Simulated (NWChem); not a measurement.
Molecule: ethylene glycol (C₂H₆O₂); SMILES OCCO

```xyz
10

O     -0.5854    -1.2983    -0.1735
C      0.6018    -0.6786     0.2661
C      0.5721     0.7317    -0.2799
O     -0.5727     1.4075     0.1481
H     -0.7204    -2.1096     0.3237
H      0.6459    -0.6349     1.3716
H      1.5061    -1.2094    -0.0924
H      1.4554     1.2877     0.0732
H      0.6346     0.6835    -1.3872
H     -1.3008     0.7902    -0.0032
```
Atoms are numbered in this order, from 1.

Results from NWChem. Medium grid unless said otherwise, to which SCAN and Minnesota functionals are sensitive. Structure relaxed at the PBE0/def2-SVP level. Total energies of different functionals are on different scales.

| level | energy (Ha) | highest occupied level (eV) | orbital gap (eV) | dipole (D) |
|---|---|---|---|---|
| LDA (Slater exchange, VWN5)/def2-TZVPD | -228.5367 | -6.28 | 5.54 | 2.55 |
| PBE/def2-TZVPD | -230.0847 | -6.15 | 5.46 | 2.46 |
| BLYP/def2-TZVPD | -230.2828 | -6.09 | 5.35 | 2.49 |
| TPSS/def2-TZVPD | -230.3803 | -6.24 | ? | 2.48 |
| r2SCAN/def2-TZVPD | -230.2273 | -6.47 | 6.49 | 2.50 |
| B3LYP/def2-TZVPD | -230.3593 | -7.56 | 7.24 | 2.57 |
| PBE0/def2-TZVPD | -230.0965 | -7.78 | 7.78 | 2.55 |
| M06-2X/def2-TZVPD | -230.2547 | -9.43 | 9.55 | 2.61 |
| CAM-B3LYP/def2-TZVPD | -230.2620 | -9.29 | 9.83 | 2.64 |
| Hartree-Fock/def2-TZVPD | -229.0342 | -11.90 | 13.52 | 2.74 |

Question: Complete the blanks.

Answer: 
- TPSS/def2-TZVPD, orbital gap (eV): 5.74
